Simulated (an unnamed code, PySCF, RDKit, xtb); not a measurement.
# CSeF: a search for the lowest isomer

Only the formula CSeF is given (odd number of electrons). Aim: find the structure of lowest free energy at 600 K, then its properties.

The funnel: GFN2-xTB relaxations, single points with a density functional, relaxations at r2SCAN-D4/def2-SVP, harmonic vibrations, and a last energy at a higher level. All values are calculated.

5 further runs of the same task are left out: 5 set aside as unsound or not needed.

### Step 1. Drawing up candidates

All bonding patterns within simple valence rules are listed by program: one Lewis structure each, at most two rings and one unusual centre or charged pair. O–O, O–halogen and N–halogen bonds and N–N–N chains are not drawn. That gives 2 candidates.

```
label     SMILES     spin
 c082  [C]#[Se]F  doublet
 c750  F[C]=[Se]  doublet
```

Candidates are built by distance geometry, with a force field where one applies, in up to four conformers (letters a to d). 2 starts with atoms placed at random are added, to find patterns that the rules miss.

### Step 2. First filter: tight binding

All 6 starts are relaxed the same way. One of them, c727 (atoms placed at random), in full:

Contents of start.xyz:

```xyz
3
c727
C     -0.582930     1.197540     0.382770
F      0.631950    -0.090050    -1.544180
Se     0.046430    -0.932480     0.294820
```

Launch:

```bash
$ xtb start.xyz --gfn 2 --opt --uhf 1
```

Output, shortened:

```text
* xtb version 6.7.1
[...]
          :  # basis functions                  18          :
[...]
          :  # electrons                        17          :
[...]
          :  Hamiltonian                  GFN2-xTB          :
[...]
          :  net charge                          0          :
          :  unpaired electrons                  1          :
[...]
   *** convergence criteria satisfied after 19 iterations ***
[...]
   *** GEOMETRY OPTIMIZATION CONVERGED AFTER 9 ITERATIONS ***
[...]
   *** convergence criteria satisfied after 3 iterations ***
[...]
         ::                     SUMMARY                     ::
         :::::::::::::::::::::::::::::::::::::::::::::::::::::
         :: total energy              -9.873252793664 Eh    ::
         :: gradient norm              0.000401119738 Eh/a0 ::
         :: HOMO-LUMO gap              1.944970105232 eV    ::
         ::.................................................::
         :: SCC energy                -9.902827828827 Eh    ::
         :: -> isotropic ES            0.010159881222 Eh    ::
         :: -> anisotropic ES          0.000125263513 Eh    ::
         :: -> anisotropic XC          0.003520198509 Eh    ::
         :: -> dispersion             -0.001308887575 Eh    ::
         :: repulsion energy           0.029575035162 Eh    ::
         :: add. restraining           0.000000000000 Eh    ::
         :: total charge               0.000000000000 e     ::
         :::::::::::::::::::::::::::::::::::::::::::::::::::::
[...]
         9        1.0000           -0.4217809             -11.4772 (HOMO)
        10                         -0.3503046              -9.5323 (LUMO)
[...]
     #   Z          covCN         q      C6AA      α(0)
     1   6 C        0.980    -0.100    39.100    10.502
     2   9 F        0.750    -0.248    11.749     4.048
     3  34 Se       1.731     0.349   224.246    26.096
[...]
     #   Z sym  total        # sym  WBO       # sym  WBO       # sym  WBO
 ---------------------------------------------------------------------------
     1   6 C    2.596 --     3 Se   2.421     2 F    0.175
     2   9 F    1.138 --     3 Se   0.963     1 C    0.175
     3  34 Se   3.384 --     1 C    2.421     2 F    0.963
 ---------------------------------------------------------------------------
[...]
molecular dipole:
                 x           y           z       tot (Debye)
 q only:       -0.230      -0.388       0.758
   full:       -0.074      -0.851       0.695       2.798
molecular quadrupole (traceless):
[...]
          | TOTAL ENERGY               -9.873252793664 Eh   |
          | GRADIENT NORM               0.000401119738 Eh/α |
          | HOMO-LUMO GAP               1.944970105232 eV   |
           -------------------------------------------------
[...]
```

### Step 3. What the search left

6 of the 6 relaxations converged; 4 ended on a minimum already found. 2 distinct structures remain:

```
label             start  SMILES after     spin  energy (kcal/mol)
c750b             drawn     F[C]=[Se]  doublet                0.0
c082a  drawn and random     [C]#[Se]F  doublet               43.1
```

GFN2-xTB has no spin polarisation, so it can't rank spin states and is rough for open shells.

### Step 4. Second filter: single points

A choice of the minima (the low ones first, few conformers of a pattern, up to a cap) and the lowest that fell apart get a single point at r2SCAN-D4/def2-SVP on the tight-binding geometry, and one at HF/STO-3G for comparison. The first, c750b:

Contents of input.yaml:

```yaml
crystal:
  periodic: [false, false, false]
  atoms:
    - {symbol: C, position_ang: [-2.727109, 0.573823, 0.581249]}
    - {symbol: F, position_ang: [-2.007687, 1.357728, 1.336553]}
    - {symbol: Se, position_ang: [-3.392466, -0.964808, 0.948163]}
basis:
  gaussian:
    orbitals: def2-SVP
magnetization:
  spin_polarized: true
  initial_magnetization: 1
hamiltonian:
  xc: r2scan
  dispersion: d4
scf:
  lower_state_search: "off"
output: {orbitals: {seedname: orbitals}}
```

Launch:

```bash
$ dft run input.yaml --threads 1 --pin off --max-ram 2610MiB --events-out events.jsonl --progress --plain --runs-dir runs
```

Output, shortened:

```text
Warning: RAYON_NUM_THREADS=1 ignored (pool sized by the plan → 1); use --threads N
Functional definition: r2SCAN
  name "r2SCAN"
[...]
652 factors; their error is unknown
[...]
mean field -69087.94644198 eV, -2538.9352022505 hartree, gradient 7.7e-6 eV, S^2 0.762611; 0 other end points of the search recorded, 0 dependent functions left out
reference -69087.94644742 eV, -2538.9352024507 hartree; 25, 24 occupied and 35, 36 virtual orbitals, 652 factors
Total energy: -69087.95619675 eV, -2538.9355607321 hartree
Checks for a lower state left out: stability, starts, cluster_reference, orbital_swaps, neighbouring_geometries, increment
```

It took 1.1 s on 1 thread of Intel Xeon 6975P-C (Granite Rapids), shared host.

Relative energies in kcal/mol, each column from its lowest structure that stays in one piece:

```
label     SMILES     spin  GFN2-xTB  HF/STO-3G  r2SCAN-D4/def2-SVP
c750b  F[C]=[Se]  doublet       0.0        0.0                 0.0
c082a  [C]#[Se]F  doublet      43.1       75.0                54.3
```

### Step 5. Relaxing the best candidates

2 candidates are relaxed at r2SCAN-D4/def2-SVP (chosen among the lowest in one piece). The first, c750b:

Changes to input.yaml since step 4:

```diff
@@ -13,6 +13,5 @@
 hamiltonian:
-  xc: r2scan
+  xc: {name: r2SCAN}
   dispersion: d4
-scf:
-  lower_state_search: "off"
-output: {orbitals: {seedname: orbitals}}
+relax:
+  f_tol: 0.003
```

Launch:

```bash
$ dft run input.yaml --threads 1 --pin off --max-ram 2610MiB --events-out events.jsonl --progress --plain --runs-dir runs
```

Output, shortened:

```text
Warning: RAYON_NUM_THREADS=1 ignored (pool sized by the plan → 1); use --threads N
[...]
[... 2 set-up lines as earlier in the session ...]
[...]
652 factors; their error is unknown
[...]
mean field -69087.94644198 eV, -2538.9352022505 hartree, gradient 6.4e-5 eV, S^2 0.762611; 0 other end points of the search recorded, 0 dependent functions left out
[...]
reference -69087.94644742 eV, -2538.9352024507 hartree; 25, 24 occupied and 35, 36 virtual orbitals, 652 factors
relax step   1: F+E_penalty+E_count = -69087.95619131 eV  Δ(F+E_penalty+E_count) = +0.000e0 eV  max|allowed force component| = 5.241e-1 eV/Å  Δτ_max = 0.0000 Å  (36 SCF iters, accepted)
[...]
relax step   2: F+E_penalty+E_count = -69087.96573232 eV  Δ(F+E_penalty+E_count) = -9.541e-3 eV  max|allowed force component| = 2.132e-1 eV/Å  Δτ_max = 0.0146 Å  (42 SCF iters, accepted)
[...]
relax step   3: F+E_penalty+E_count = -69087.96735883 eV  Δ(F+E_penalty+E_count) = -1.627e-3 eV  max|allowed force component| = 1.040e-3 eV/Å  Δτ_max = 0.0080 Å  (38 SCF iters, accepted)
652 factors; their error is unknown
mean field -69087.95762135 eV, -2538.9356130852 hartree, gradient 1.9e-5 eV, S^2 0.763084; 1 other end points of the search recorded, 0 dependent functions left out
[...]
reference -69087.95762680 eV, -2538.9356132853 hartree; 25, 24 occupied and 35, 36 virtual orbitals, 652 factors
Total energy: -69087.96736427 eV, -2538.9359711307 hartree
Atom 0 at    -2.719994     0.572911     0.600066 Å, force     0.000430     0.001040    -0.000295 eV/Å
Atom 1 at    -2.003214     1.373549     1.326916 Å, force    -0.000363    -0.000641    -0.000061 eV/Å
Atom 2 at    -3.404055    -0.979717     0.938984 Å, force    -0.000067    -0.000399     0.000356 eV/Å
Dipole moment:     0.024211    -0.011234     0.074674 e Å
```

It took 7.5 s on 1 thread of Intel Xeon 6975P-C (Granite Rapids), shared host.

Energy change by step (eV): 0.0000, -0.0095, -0.0112.

After the run. Bond lengths: C1–F2 1.297 Å, C1–Se3 1.730 Å. Angles: F2–C1–Se3 131.5°.

### Step 6. After refinement

```
label     spin  r2SCAN-D4/def2-SVP (kcal/mol)  r2SCAN-D4/def2-SVP, relaxed (kcal/mol)   time
c750b  doublet                            0.0                                     0.0  7.5 s
c082a  doublet                           54.3                                    50.8   13 s
```

c750b: Bond lengths: C1–F2 1.297 Å, C1–Se3 1.730 Å. Angles: F2–C1–Se3 131.5°.

c082a: Bond lengths: C1–Se3 1.738 Å, F2–Se3 1.818 Å. Angles: C1–Se3–F2 114.8°.

### Step 7. Are they minima? Harmonic frequencies

The lowest few in one piece go on as finalists. Harmonic vibrations at r2SCAN-D4/def2-SVP test each finalist and give the zero-point energy and the thermal terms. The first, c750b:

Contents of input.yaml:

```yaml
crystal:
  periodic: [false, false, false]
  atoms:
    - {symbol: C, position_ang: [-2.719994, 0.572911, 0.600066]}
    - {symbol: F, position_ang: [-2.003214, 1.373549, 1.326916]}
    - {symbol: Se, position_ang: [-3.404055, -0.979717, 0.938984]}
basis:
  gaussian:
    orbitals: def2-SVP
magnetization:
  spin_polarized: true
  initial_magnetization: 1
hamiltonian:
  xc: {name: r2SCAN}
  dispersion: d4
scf:
  lower_state_search: off
phonons: {}
```

Launch:

```bash
$ dft run input.yaml --threads 1 --pin off --max-ram 2610MiB --events-out events.jsonl --progress --plain --runs-dir runs
```

Output, shortened:

```text
Warning: RAYON_NUM_THREADS=1 ignored (pool sized by the plan → 1); use --threads N
[... 2 set-up lines as earlier in the session ...]
[...]
652 factors; their error is unknown
[...]
mean field -69087.95762150 eV, -2538.9356130904 hartree, gradient 7.8e-6 eV, S^2 0.763084; 0 other end points of the search recorded, 0 dependent functions left out
[...]
reference -69087.95762694 eV, -2538.9356132905 hartree; 25, 24 occupied and 35, 36 virtual orbitals, 652 factors
[...]
652 factors; their error is unknown
mean field -69087.95745513 eV, -2538.9356069767 hartree, gradient 1.4e-6 eV, S^2 0.763137; 0 other end points of the search recorded, 0 dependent functions left out
[...]
reference -69087.95746058 eV, -2538.9356071769 hartree; 25, 24 occupied and 35, 36 virtual orbitals, 652 factors
[...]
652 factors; their error is unknown
[...]
reference -69087.95762294 eV, -2538.9356131433 hartree; 25, 24 occupied and 35, 36 virtual orbitals, 652 factors
[...]
652 factors; their error is unknown
mean field -69087.95761634 eV, -2538.9356129009 hartree, gradient 1.4e-6 eV, S^2 0.763070; 0 other end points of the search recorded, 0 dependent functions left out
[...]
reference -69087.95762179 eV, -2538.9356131010 hartree; 25, 24 occupied and 35, 36 virtual orbitals, 652 factors
Total energy: -69087.96736441 eV, -2538.9359711360 hartree
Atom 0 at    -2.719994     0.572911     0.600066 Å, force     0.000433     0.001042    -0.000293 eV/Å
Atom 1 at    -2.003214     1.373549     1.326916 Å, force    -0.000370    -0.000650    -0.000064 eV/Å
Atom 2 at    -3.404055    -0.979717     0.938984 Å, force    -0.000063    -0.000392     0.000357 eV/Å
Dipole moment:     0.024210    -0.011234     0.074674 e Å
Vibrations: 390.62 808.32 1321.96 cm⁻¹, zero-point energy 0.156276 eV
Checks for a lower state left out: stability, starts, cluster_reference, orbital_swaps, neighbouring_geometries, increment
```

Wall time 12 s (1 thread of Intel Xeon 6975P-C (Granite Rapids), shared host).

### Step 8. Thermal terms of the finalists

At 600 K and 1 atm, ideal gas, rigid rotor and harmonic oscillator:

```
label     SMILES     spin  point group  lowest mode (cm⁻¹)  zero-point (kcal/mol)  G − E (kcal/mol)
c750b  F[C]=[Se]  doublet           Cs                 391                    3.6             -34.2
c082a  [C]#[Se]F  doublet           Cs                 159                    2.3             -37.0
```

### Step 9. The final energy

Single points at CCSD(T)/def2-TZVPP on the refined geometries decide the order.

c750b, CCSD(T)/def2-TZVPP:

Changes to input.yaml since step 7:

```diff
@@ -8,3 +8,8 @@
   gaussian:
-    orbitals: def2-SVP
+    orbitals: def2-TZVPP
+correlation:
+  method: ccsd_t
+  frozen_orbitals: {F: 1, Se: 9, C: 1}
+scf:
+  omitted_lower_state_checks: [cluster_reference]
 magnetization:
@@ -12,7 +17,2 @@
   initial_magnetization: 1
-hamiltonian:
-  xc: {name: r2SCAN}
-  dispersion: d4
-scf:
-  lower_state_search: off
-phonons: {}
+total_charge: 0
```

Launch:

```bash
$ dft run input.yaml --threads 1 --pin off --max-ram 2610MiB --events-out events.jsonl --progress --plain --runs-dir runs
```

Output, shortened:

```text
Warning: RAYON_NUM_THREADS=1 ignored (pool sized by the plan → 1); use --threads N
Functional definition: HF
  name "HF"
[...]
741 factors; integrals over basis functions are off by at most 9.8e-4 eV
[...]
mean field -69038.51945378 eV, -2537.1187939373 hartree, gradient 1.0e-6 eV, S^2 1.167448; 6 other end points of the search recorded, 0 dependent functions left out
11 core orbitals not correlated: weight in the atoms' cores, before any rotation towards them, 1.000 or more for the frozen orbitals, at most 0.000 for the correlated occupied ones
reference -69038.51945378 eV, -2537.1187939373 hartree; 14, 13 occupied and 85, 86 virtual orbitals, 741 factors
second order -16.81587643 eV of doubles, -0.00000000 eV of singles
cycle   1  -16.59795671 eV  change    2.2e-1 eV  update   1.3e-1
[...]
cycle  16  -17.52319819 eV  change    1.3e-5 eV  update   6.6e-6
perturbative correction -0.78619299 eV, -0.0288920597 hartree
Total energy: -69056.82884497 eV, -2537.7916516529 hartree
Checks for a lower state left out: cluster_reference
```

Wall time 20 s (1 thread of Intel Xeon 6975P-C (Granite Rapids), shared host); peak memory 0.7 GiB.

### Step 10. c082a at CCSD(T)/def2-TZVPP

Contents of input.yaml:

```yaml
crystal:
  periodic: [false, false, false]
  atoms:
    - {symbol: C, position_ang: [-3.072494, -1.143014, 1.580030]}
    - {symbol: F, position_ang: [-1.810730, 1.401733, 0.627929]}
    - {symbol: Se, position_ang: [-3.326132, 0.432878, 0.893219]}
basis:
  gaussian:
    orbitals: def2-TZVPP
magnetization:
  spin_polarized: true
  initial_magnetization: 1
correlation:
  method: ccsd_t
  frozen_orbitals: {F: 1, Se: 9, C: 1}
scf:
  omitted_lower_state_checks: [cluster_reference]
```

Launch:

```bash
$ dft run input.yaml --threads 1 --pin off --max-ram 2610MiB --events-out events.jsonl --progress --plain --runs-dir runs
```

Output, shortened:

```text
Warning: RAYON_NUM_THREADS=1 ignored (pool sized by the plan → 1); use --threads N
[... 2 set-up lines as earlier in the session ...]
[...]
732 factors; integrals over basis functions are off by at most 1.1e-3 eV
[...]
mean field -69036.46385475 eV, -2537.0432520661 hartree, gradient 1.3e-6 eV, S^2 0.797779; 4 other end points of the search recorded, 0 dependent functions left out
11 core orbitals not correlated: weight in the atoms' cores, before any rotation towards them, 1.000 or more for the frozen orbitals, at most 0.000 for the correlated occupied ones
reference -69036.46385475 eV, -2537.0432520661 hartree; 14, 13 occupied and 85, 86 virtual orbitals, 732 factors
second order -17.26964988 eV of doubles, -0.00000000 eV of singles
cycle   1  -16.97083633 eV  change    3.0e-1 eV  update   1.3e-1
[...]
cycle  17  -17.73295896 eV  change   -3.9e-6 eV  update   1.3e-5
perturbative correction -0.81587980 eV, -0.0299830297 hartree
Total energy: -69055.01269351 eV, -2537.7249093176 hartree
Checks for a lower state left out: cluster_reference
```

Run time: 18 s. Hardware: 1 thread of Intel Xeon 6975P-C (Granite Rapids), shared host; peak memory 0.69 GiB.

The reference is strongly spin-contaminated for c750b (⟨S²⟩ 1.17), so the correlated energies there are unreliable.

### Step 11. Putting it together

Energies in kcal/mol from c750b; G adds the thermal terms to the CCSD(T)/def2-TZVPP energy. The columns left of the relaxed level are at the tight-binding geometries.

```
label     SMILES     spin  GFN2-xTB  HF/STO-3G  r2SCAN-D4/def2-SVP  r2SCAN-D4/def2-SVP, relaxed  HF/def2-TZVPP  MP2/def2-TZVPP  CCSD(T)/def2-TZVPP     G  share at equilibrium     T1
c750b  F[C]=[Se]  doublet       0.0        0.0                 0.0                          0.0            0.0             0.0                 0.0   0.0               100.0 %  0.050
c082a  [C]#[Se]F  doublet      43.1       75.0                54.3                         50.8           47.4            36.9                41.9  39.1               < 0.1 %  0.029
```

Lowest found: c750b, `F[C]=[Se]`, a doublet of point group Cs. Bond lengths: C1–F2 1.297 Å, C1–Se3 1.730 Å. Angles: F2–C1–Se3 131.5°.

```xyz
3

C    -2.7200    0.5729    0.6001
F    -2.0032    1.3735    1.3269
Se   -3.4041   -0.9797    0.9390
```

### Step 12. Density, orbitals and dipole (PBE0/def2-TZVPD)

Contents of input.yaml:

```yaml
crystal:
  periodic: [false, false, false]
  atoms:
    - {symbol: C, position_ang: [-2.719994, 0.572911, 0.600066]}
    - {symbol: F, position_ang: [-2.003214, 1.373549, 1.326916]}
    - {symbol: Se, position_ang: [-3.404055, -0.979717, 0.938984]}
basis:
  gaussian: {orbitals: def2-TZVPD}
magnetization: {spin_polarized: true, initial_magnetization: 1}
hamiltonian: {xc: pbe0}
output: {forces: true, orbitals: {seedname: orbitals}}
```

Launch:

```bash
$ dft run input.yaml --threads 1 --pin off --max-ram 2610MiB --events-out events.jsonl --progress --plain --runs-dir runs
```

Output, shortened:

```text
Warning: RAYON_NUM_THREADS=1 ignored (pool sized by the plan → 1); use --threads N
Functional definition: PBE0
  name "PBE0"
[...]
824 factors; their error is unknown
[...]
mean field -69090.72805436 eV, -2539.0374246201 hartree, gradient 5.1e-5 eV, S^2 0.763404; 0 other end points of the search recorded, 0 dependent functions left out
[...]
reference -69090.72809064 eV, -2539.0374259536 hartree; 25, 24 occupied and 109, 110 virtual orbitals, 824 factors
Total energy: -69090.72809064 eV, -2539.0374259536 hartree
Atom 0 at    -2.719994     0.572911     0.600066 Å, force     0.044141    -0.101428     0.242146 eV/Å
Atom 1 at    -2.003214     1.373549     1.326916 Å, force    -0.165982    -0.180379    -0.174889 eV/Å
Atom 2 at    -3.404055    -0.979717     0.938984 Å, force     0.121841     0.281807    -0.067257 eV/Å
Dipole moment:     0.005706    -0.039161     0.065415 e Å
```

It took 4.2 s on 1 thread of Intel Xeon 6975P-C (Granite Rapids), shared host.

### Step 13. Frequencies after a tight-binding relaxation (GFN2-xTB)

Contents of start.xyz:

```xyz
3
c750b
C     -2.719994     0.572911     0.600066
F     -2.003214     1.373549     1.326916
Se    -3.404055    -0.979717     0.938984
```

Launch:

```bash
$ xtb start.xyz --gfn 2 --ohess tight --uhf 1
```

Output, shortened:

```text
* xtb version 6.7.1
[...]
          :  # basis functions                  18          :
[...]
          :  # electrons                        17          :
[...]
          :  Hamiltonian                  GFN2-xTB          :
[...]
          :  net charge                          0          :
          :  unpaired electrons                  1          :
[...]
   *** convergence criteria satisfied after 11 iterations ***
[...]
   *** GEOMETRY OPTIMIZATION CONVERGED AFTER 5 ITERATIONS ***
[...]
   *** convergence criteria satisfied after 3 iterations ***
[...]
         ::                     SUMMARY                     ::
         :::::::::::::::::::::::::::::::::::::::::::::::::::::
         :: total energy              -9.941969411193 Eh    ::
         :: gradient norm              0.000080188037 Eh/a0 ::
         :: HOMO-LUMO gap              1.149370140076 eV    ::
         ::.................................................::
         :: SCC energy                -9.982158272039 Eh    ::
         :: -> isotropic ES            0.004103204377 Eh    ::
         :: -> anisotropic ES          0.000580416237 Eh    ::
         :: -> anisotropic XC         -0.001886246301 Eh    ::
         :: -> dispersion             -0.001156192592 Eh    ::
         :: repulsion energy           0.040188860846 Eh    ::
         :: add. restraining           0.000000000000 Eh    ::
         :: total charge               0.000000000000 e     ::
         :::::::::::::::::::::::::::::::::::::::::::::::::::::
[...]
         9        1.0000           -0.3651181              -9.9354 (HOMO)
        10                         -0.3228795              -8.7860 (LUMO)
[...]
     #   Z          covCN         q      C6AA      α(0)
     1   6 C        1.765     0.093    28.919     8.695
     2   9 F        0.808    -0.104    10.287     3.789
     3  34 Se       1.004     0.011   226.456    26.371
[...]
molecular dipole:
                 x           y           z       tot (Debye)
 q only:       -0.155      -0.185      -0.141
   full:       -0.063      -0.194       0.098       0.575
molecular quadrupole (traceless):
[...]
          | TOTAL ENERGY               -9.941969411193 Eh   |
          | TOTAL ENTHALPY             -9.932261648531 Eh   |
          | TOTAL FREE ENERGY          -9.962708882613 Eh   |
          | GRADIENT NORM               0.000080190300 Eh/α |
[...]
```

(Part 1 of 2 ends here.)
